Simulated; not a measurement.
# C3H4F2 (SMILES C/C(F)=C/F), step by step

Aim: a series of 61 runs (r2SCAN/def2-SVP, U-r2SCAN/def2-SVP, PBE/def2-SVP, UPBE/def2-SVP, B3LYP/def2-SVP, UB3LYP/def2-SVP, HF/def2-SVP, UHF/def2-SVP, and more) of C3H4F2 and its partners. 

The calculation is run with an electronic-structure code.

### Step 1. The structure to begin with

C3H4F2 has 9 atoms, charge 0, and is taken as a singlet. SMILES: `C/C(F)=C/F`. The shape is that of a PBE0-D4/def2-TZVP optimisation. The run starts from this shape.

Bond lengths: C1–C2 1.478 Å, C2–F3 1.339 Å, C2–C4 1.324 Å, C4–F5 1.333 Å, C1–H6 1.093 Å, C1–H7 1.093 Å, C1–H8 1.090 Å, C4–H9 1.081 Å. Some angles: C1–C2–F3 114.4°, C1–C2–C4 126.0°, F3–C2–C4 119.7°, C2–C4–F5 122.3°, C2–C1–H6 110.5°, C2–C1–H7 110.5°, C2–C1–H8 110.6°, C2–C4–H9 123.1°, F5–C4–H9 114.6°, H6–C1–H7 107.8°.

### Step 2. A structure relaxation at r2SCAN/def2-SVP (paw set gaussian, start density atoms) (run 1)

File input.yaml:

```yaml
crystal:
  periodic: [false, false, false]
  atoms:
    - {symbol: C, position_ang: [0.766000, -0.538500, 0.678800]}
    - {symbol: C, position_ang: [0.118800, 0.302000, -0.350000]}
    - {symbol: F, position_ang: [0.973700, 0.962100, -1.142100]}
    - {symbol: C, position_ang: [-1.184900, 0.440400, -0.533100]}
    - {symbol: F, position_ang: [-1.690600, 1.221500, -1.488200]}
    - {symbol: H, position_ang: [1.405700, -1.291600, 0.210700]}
    - {symbol: H, position_ang: [1.392600, 0.072900, 1.333800]}
    - {symbol: H, position_ang: [0.016700, -1.045800, 1.286400]}
    - {symbol: H, position_ang: [-1.924000, -0.065400, 0.072700]}
basis:
  gaussian:
    orbitals: def2-SVP
hamiltonian:
  xc: r2scan
relax: {}
```

Run with:

```bash
$ dft run input.yaml --threads 1 --pin off --max-ram 3480MiB --events-out events.jsonl --progress --plain --runs-dir runs
```

Log:

```text
Warning: RAYON_NUM_THREADS=1 ignored (pool sized by the plan → 1); use --threads N
The last accepted step is kept in runs//last_step.txt (removed where the run ends without a failure and the disk answers)
[... 7 lines left out ...]
1002 factors; their error is unknown
[... 10 lines left out ...]
1002 factors; their error is unknown
[... 5 lines left out ...]
1002 factors; their error is unknown
[... 5 lines left out ...]
1002 factors; their error is unknown
[... 5 lines left out ...]
1002 factors; their error is unknown
[... 3 lines left out ...]
Total energy: -8598.10493070 eV, -315.9745281983 hartree
[... 9 lines left out ...]
Dipole moment:     0.012612    -0.347132     0.421959 e Å
```

Wall time 21 s (1 thread of Arm Neoverse V1, shared host); peak memory 0.13 GiB.

Steps, from the record of the run:

```tsv
step	energy from the first frame kept (eV)	largest force (eV/Å)
1	0.0000	0.6946
2	-0.0141	0.1341
3	-0.0151	0.0167
4	-0.0151	0.0099
```

After the run. Bond lengths: C1–C2 1.483 Å, C2–F3 1.344 Å, C2–C4 1.338 Å, C4–F5 1.336 Å, C1–H6 1.103 Å, C1–H7 1.103 Å, C1–H8 1.099 Å, C4–H9 1.093 Å. Some angles: C1–C2–F3 114.4°, C1–C2–C4 126.2°, F3–C2–C4 119.4°, C2–C4–F5 121.9°, C2–C1–H6 110.5°, C2–C1–H7 110.5°, C2–C1–H8 111.1°, C2–C4–H9 123.3°, F5–C4–H9 114.8°, H6–C1–H7 107.3°.

### Step 3. The doublet cation: a structure relaxation at U-r2SCAN/def2-SVP (paw set gaussian, start density atoms) (run 2)

File job.yaml:

```yaml
crystal:
  periodic: [false, false, false]
  atoms:
    - {symbol: C, position_ang: [0.766000, -0.538500, 0.678800]}
    - {symbol: C, position_ang: [0.118800, 0.302000, -0.350000]}
    - {symbol: F, position_ang: [0.973700, 0.962100, -1.142100]}
    - {symbol: C, position_ang: [-1.184900, 0.440400, -0.533100]}
    - {symbol: F, position_ang: [-1.690600, 1.221500, -1.488200]}
    - {symbol: H, position_ang: [1.405700, -1.291600, 0.210700]}
    - {symbol: H, position_ang: [1.392600, 0.072900, 1.333800]}
    - {symbol: H, position_ang: [0.016700, -1.045800, 1.286400]}
    - {symbol: H, position_ang: [-1.924000, -0.065400, 0.072700]}
basis:
  gaussian:
    orbitals: def2-SVP
total_charge: 1
magnetization:
  spin_polarized: true
  initial_magnetization: 1
hamiltonian:
  xc: {name: r2SCAN}
relax: {}
```

Run with:

```bash
$ dft run job.yaml --threads 1 --pin off --max-ram 3480MiB --events-out events.jsonl --progress --plain --runs-dir runs
```

Log:

```text
Warning: RAYON_NUM_THREADS=1 ignored (pool sized by the plan → 1); use --threads N
[... 1 set-up line as earlier in the session ...]
[... 18 lines left out ...]
1002 factors; their error is unknown
[... 5 lines left out ...]
1002 factors; their error is unknown
[... 6 lines left out ...]
1002 factors; their error is unknown
[... 5 lines left out ...]
1002 factors; their error is unknown
[... 5 lines left out ...]
1002 factors; their error is unknown
[... 4 lines left out ...]
1002 factors; their error is unknown
[... 4 lines left out ...]
Total energy: -8589.13579340 eV, -315.6449184820 hartree
[... 9 lines left out ...]
Dipole moment:    -0.083113    -0.491920     0.596650 e Å
```

Run time: 55 s. Hardware: 1 thread of Arm Neoverse V1, shared host; peak memory 0.18 GiB.

Step by step:

```tsv
step	energy from the first frame kept (eV)	largest force (eV/Å)
1	0.0000	7.2303
2	-0.3599	2.6090
3	-0.4303	0.4028
4	-0.4337	0.0476
5	-0.4340	0.0242
6	-0.4340	0.0083
```

After the run. Bond lengths: C1–C2 1.451 Å, C2–F3 1.287 Å, C2–C4 1.425 Å, C4–F5 1.278 Å, C1–H6 1.109 Å, C1–H7 1.109 Å, C1–H8 1.097 Å, C4–H9 1.098 Å. Some angles: C1–C2–F3 118.8°, C1–C2–C4 126.0°, F3–C2–C4 115.2°, C2–C4–F5 118.4°, C2–C1–H6 109.0°, C2–C1–H7 109.0°, C2–C1–H8 113.0°, C2–C4–H9 124.2°, F5–C4–H9 117.4°, H6–C1–H7 104.6°.

Runs 3 to 50 aren't shown in full; the table further down has their settings and results.

### Step 4. The F atom: a single-point energy at U-wB97M-V/def2-SVP (paw set gaussian, start density atoms) (run 51)

File molecule.yaml:

```yaml
crystal:
  periodic: [false, false, false]
  atoms:
    - {symbol: F, position_ang: [0.973700, 0.962100, -1.142100]}
basis:
  gaussian:
    orbitals: def2-SVP
total_charge: 0
magnetization:
  spin_polarized: true
  initial_magnetization: 1
hamiltonian:
  xc: {name: wB97M-V}
```

Run the same way, it converges to -99.61431 Eh (log not shown).

Runs 52 to 60 aren't shown in full; the table further down has their settings and results.

### Step 5. C3H4F: the energy at U-r2SCAN/def2-SVP (paw set gaussian, start density atoms) (run 61)

File job.yaml:

```yaml
crystal:
  periodic: [false, false, false]
  atoms:
    - {symbol: C, position_ang: [0.811218, -0.555420, 0.700088]}
    - {symbol: C, position_ang: [0.001020, 0.212155, -0.241794]}
    - {symbol: C, position_ang: [-1.254901, 0.455974, -0.553283]}
    - {symbol: F, position_ang: [-1.629080, 1.274885, -1.552440]}
    - {symbol: H, position_ang: [1.467920, -1.275372, 0.182891]}
    - {symbol: H, position_ang: [1.455369, 0.097813, 1.312797]}
    - {symbol: H, position_ang: [0.170690, -1.133509, 1.395654]}
    - {symbol: H, position_ang: [-2.121936, 0.018973, -0.032813]}
basis:
  gaussian: {orbitals: def2-SVP}
magnetization: {spin_polarized: true, initial_magnetization: 1}
hamiltonian: {xc: r2scan}
```

Run with:

```bash
$ dft run job.yaml --threads 1 --pin off --max-ram 3480MiB --events-out events.jsonl --progress --plain --runs-dir runs
```

Log:

```text
Warning: RAYON_NUM_THREADS=1 ignored (pool sized by the plan → 1); use --threads N
Functional definition: r2SCAN
  name "r2SCAN"
  parameter k0 = 0.174
  parameter k1 = 0.065
  parameter a1 = 4.9479
  exchange = r2scan_x(k0 = k0, k1 = k1, a1 = a1)
  correlation = r2scan_c
854 factors; their error is unknown
mean field evaluation 1: about -5877.7370 eV, gradient 3.0e1 eV
mean field evaluation 2: about -5876.0142 eV, gradient 3.5e1 eV
mean field evaluation 4: about -5882.5511 eV, gradient 2.4e0 eV
mean field evaluation 8: about -5882.5876 eV, gradient 1.2e-1 eV
mean field evaluation 16: about -5882.5419 eV, gradient 1.8e-3 eV
mean field -5882.54194481 eV, -216.1794291417 hartree, gradient 5.5e-5 eV, S^2 0.766133; 0 other end points of the search recorded, 0 dependent functions left out
reference -5882.54195316 eV, -216.1794294484 hartree; 16, 15 occupied and 60, 61 virtual orbitals, 854 factors
Total energy: -5882.54195316 eV, -216.1794294484 hartree
```

Wall time 5.7 s (1 thread of Arm Neoverse V1, shared host); peak memory 0.15 GiB.

### Step 6. The series

```tsv
run	level	task	broken bond	partner	energy (Eh)	wall time
1	r2SCAN/def2-SVP (paw set gaussian, start density atoms)	optimise	–	base	-315.974528	21 s
2	U-r2SCAN/def2-SVP (paw set gaussian, start density atoms)	optimise	–	cation	-315.644918	55 s
3	U-r2SCAN/def2-SVP (paw set gaussian, start density atoms)	optimise	–	anion	-315.912671	4 min
4	U-r2SCAN/def2-SVP (paw set gaussian, start density atoms)	optimise	(7, 1)	fragment	-315.334034	78 s
5	U-r2SCAN/def2-SVP (paw set gaussian, start density atoms)	optimise	(2, 1)	fragment	-276.020430	33 s
6	U-r2SCAN/def2-SVP (paw set gaussian, start density atoms)	optimise	(2, 1)	fragment	-39.780545	4.5 s
7	U-r2SCAN/def2-SVP (paw set gaussian, start density atoms)	optimise	(3, 2)	fragment	-216.179429	56 s
8	PBE/def2-SVP (paw set gaussian, start density atoms)	energy	–	base	-315.792168	2.1 s
9	UPBE/def2-SVP (paw set gaussian, start density atoms)	energy	–	cation	-315.464839	3.6 s
10	UPBE/def2-SVP (paw set gaussian, start density atoms)	energy	–	anion	-315.725893	3.6 s
11	UPBE/def2-SVP (paw set gaussian, start density atoms)	energy	(7, 1)	fragment	-0.498629	0.08 s
12	UPBE/def2-SVP (paw set gaussian, start density atoms)	energy	(7, 1)	fragment	-315.150334	3.3 s
13	UPBE/def2-SVP (paw set gaussian, start density atoms)	energy	(2, 1)	fragment	-275.869961	2 s
14	UPBE/def2-SVP (paw set gaussian, start density atoms)	energy	(2, 1)	fragment	-39.740198	0.38 s
15	UPBE/def2-SVP (paw set gaussian, start density atoms)	energy	(3, 2)	fragment	-99.539757	0.3 s
16	UPBE/def2-SVP (paw set gaussian, start density atoms)	energy	(3, 2)	fragment	-216.042854	2.8 s
17	B3LYP/def2-SVP (paw set gaussian, start density atoms)	energy	–	base	-316.134485	2.5 s
18	UB3LYP/def2-SVP (paw set gaussian, start density atoms)	energy	–	cation	-315.799339	4.5 s
19	UB3LYP/def2-SVP (paw set gaussian, start density atoms)	energy	–	anion	-316.070829	4.8 s
20	UB3LYP/def2-SVP (paw set gaussian, start density atoms)	energy	(7, 1)	fragment	-0.501259	0.08 s
21	UB3LYP/def2-SVP (paw set gaussian, start density atoms)	energy	(7, 1)	fragment	-315.487740	4.5 s
22	UB3LYP/def2-SVP (paw set gaussian, start density atoms)	energy	(2, 1)	fragment	-276.148326	2.1 s
23	UB3LYP/def2-SVP (paw set gaussian, start density atoms)	energy	(2, 1)	fragment	-39.809409	0.4 s
24	UB3LYP/def2-SVP (paw set gaussian, start density atoms)	energy	(3, 2)	fragment	-99.640474	0.16 s
25	UB3LYP/def2-SVP (paw set gaussian, start density atoms)	energy	(3, 2)	fragment	-216.296236	3.3 s
26	HF/def2-SVP (paw set gaussian, start density atoms)	energy	–	base	-314.521859	0.52 s
27	UHF/def2-SVP (paw set gaussian, start density atoms)	energy	–	cation	-314.216338	1.3 s
28	UHF/def2-SVP (paw set gaussian, start density atoms)	energy	–	anion	-314.436492	1.4 s
29	UHF/def2-SVP (paw set gaussian, start density atoms)	energy	(7, 1)	fragment	-0.499278	0.04 s
30	UHF/def2-SVP (paw set gaussian, start density atoms)	energy	(7, 1)	fragment	-313.915928	1 s
31	UHF/def2-SVP (paw set gaussian, start density atoms)	energy	(2, 1)	fragment	-274.855401	0.46 s
32	UHF/def2-SVP (paw set gaussian, start density atoms)	energy	(2, 1)	fragment	-39.532770	0.1 s
33	UHF/def2-SVP (paw set gaussian, start density atoms)	energy	(3, 2)	fragment	-99.284051	0.06 s
34	UHF/def2-SVP (paw set gaussian, start density atoms)	energy	(3, 2)	fragment	-215.113352	0.82 s
35	MP2/def2-SVP (paw set gaussian, start density atoms)	energy	–	base	-315.290587	1.1 s
36	UMP2/def2-SVP (paw set gaussian, start density atoms)	energy	–	cation	-314.951789	1.6 s
37	UMP2/def2-SVP (paw set gaussian, start density atoms)	energy	–	anion	-315.207835	1.7 s
38	UHF/def2-SVP (paw set gaussian, start density atoms)	energy	(7, 1)	fragment	-0.499278	0.04 s
39	UMP2/def2-SVP (paw set gaussian, start density atoms)	energy	(7, 1)	fragment	-314.635407	1.3 s
40	UMP2/def2-SVP (paw set gaussian, start density atoms)	energy	(2, 1)	fragment	-275.436214	0.56 s
41	UMP2/def2-SVP (paw set gaussian, start density atoms)	energy	(2, 1)	fragment	-39.659383	0.1 s
42	UMP2/def2-SVP (paw set gaussian, start density atoms)	energy	(3, 2)	fragment	-99.422431	0.06 s
43	UMP2/def2-SVP (paw set gaussian, start density atoms)	energy	(3, 2)	fragment	-215.660265	1.1 s
44	wB97M-V/def2-SVP (paw set gaussian, start density atoms)	energy	–	base	-316.021404	9.3 s
45	U-wB97M-V/def2-SVP (paw set gaussian, start density atoms)	energy	–	cation	-315.686809	19 s
46	U-wB97M-V/def2-SVP (paw set gaussian, start density atoms)	energy	–	anion	-315.951124	23 s
47	U-wB97M-V/def2-SVP (paw set gaussian, start density atoms)	energy	(7, 1)	fragment	-0.491712	0.2 s
48	U-wB97M-V/def2-SVP (paw set gaussian, start density atoms)	energy	(7, 1)	fragment	-315.377555	19 s
49	U-wB97M-V/def2-SVP (paw set gaussian, start density atoms)	energy	(2, 1)	fragment	-276.063670	11 s
50	U-wB97M-V/def2-SVP (paw set gaussian, start density atoms)	energy	(2, 1)	fragment	-39.767607	1.5 s
51	U-wB97M-V/def2-SVP (paw set gaussian, start density atoms)	energy	(3, 2)	fragment	-99.614309	0.48 s
52	U-wB97M-V/def2-SVP (paw set gaussian, start density atoms)	energy	(3, 2)	fragment	-216.201180	15 s
53	r2SCAN/def2-SVP (paw set gaussian, start density atoms)	energy	–	base	-315.974528	4.2 s
54	U-r2SCAN/def2-SVP (paw set gaussian, start density atoms)	energy	–	cation	-315.644919	8.4 s
55	U-r2SCAN/def2-SVP (paw set gaussian, start density atoms)	energy	–	anion	-315.912672	8.4 s
56	U-r2SCAN/def2-SVP (paw set gaussian, start density atoms)	energy	(7, 1)	fragment	-0.499209	0.32 s
57	U-r2SCAN/def2-SVP (paw set gaussian, start density atoms)	energy	(7, 1)	fragment	-315.334034	7.2 s
58	U-r2SCAN/def2-SVP (paw set gaussian, start density atoms)	energy	(2, 1)	fragment	-276.020430	4.5 s
59	U-r2SCAN/def2-SVP (paw set gaussian, start density atoms)	energy	(2, 1)	fragment	-39.780545	0.96 s
60	U-r2SCAN/def2-SVP (paw set gaussian, start density atoms)	energy	(3, 2)	fragment	-99.598774	0.5 s
61	U-r2SCAN/def2-SVP (paw set gaussian, start density atoms)	energy	(3, 2)	fragment	-216.179429	5.7 s
```

### Step 7. Results

| quantity | value |
| --- | --- |
| C3H4F, run 61: total energy | -216.17943 Eh |
| C3H4F, run 61: ⟨S²⟩ | 0.766 |
| adiabatic electron affinity (to the doublet anion, shapes relaxed at r2SCAN/def2-SVP, no zero-point term), HF/def2-SVP | -2.323 eV |
| adiabatic electron affinity (to the doublet anion, shapes relaxed at r2SCAN/def2-SVP, no zero-point term), r2SCAN/def2-SVP | -1.683 eV |
| dissociation energy of the H7–C1 bond into doublet H and doublet C3H3F2 (shapes relaxed at r2SCAN/def2-SVP, no zero-point term), PBE/def2-SVP | 3.897 eV |
| dissociation energy of the F3–C2 bond into doublet F and doublet C3H4F (shapes relaxed at r2SCAN/def2-SVP, no zero-point term), MP2/def2-SVP | 5.657 eV |
| dissociation energy of the C2–C1 bond into doublet C2HF2 and doublet CH3 (shapes relaxed at r2SCAN/def2-SVP, no zero-point term), MP2/def2-SVP | 5.306 eV |
| dissociation energy of the H7–C1 bond into doublet H and doublet C3H3F2 (shapes relaxed at r2SCAN/def2-SVP, no zero-point term), wB97M-V/def2-SVP | 4.140 eV |
| dissociation energy of the F3–C2 bond into doublet F and doublet C3H4F (shapes relaxed at r2SCAN/def2-SVP, no zero-point term), r2SCAN/def2-SVP | 5.342 eV |
| adiabatic ionisation energy (to the doublet cation, no zero-point term), r2SCAN/def2-SVP | 8.969 eV |

At HF/def2-SVP: the adiabatic electron affinity (to the doublet anion, shapes relaxed at r2SCAN/def2-SVP, no zero-point term) is −2.32 eV (−54 kcal/mol). A negative value puts this state of the anion above the relaxed parent: the electron is not bound at this level, and such a value depends on the basis. At r2SCAN/def2-SVP: the adiabatic electron affinity (to the doublet anion, shapes relaxed at r2SCAN/def2-SVP, no zero-point term) is −1.68 eV (−162 kJ/mol). At PBE/def2-SVP: the dissociation energy of the H7–C1 bond into doublet H and doublet C3H3F2 (shapes relaxed at r2SCAN/def2-SVP, no zero-point term) is 3.90 eV (376 kJ/mol). At MP2/def2-SVP: the dissociation energy of the F3–C2 bond into doublet F and doublet C3H4F (shapes relaxed at r2SCAN/def2-SVP, no zero-point term) is 5.66 eV (130 kcal/mol). At MP2/def2-SVP: the dissociation energy of the C2–C1 bond into doublet C2HF2 and doublet CH3 (shapes relaxed at r2SCAN/def2-SVP, no zero-point term) is 5.31 eV (122 kcal/mol). Totals of different functionals can't be ranked against each other. Spin contamination of the reference: run 31 ⟨S²⟩ = 0.98, run 40 ⟨S²⟩ = 0.98, run 39 ⟨S²⟩ = 0.96, run 30 ⟨S²⟩ = 0.96, run 34 ⟨S²⟩ = 0.95, run 43 ⟨S²⟩ = 0.95. All runs together took 11 min, the longest 4 min.
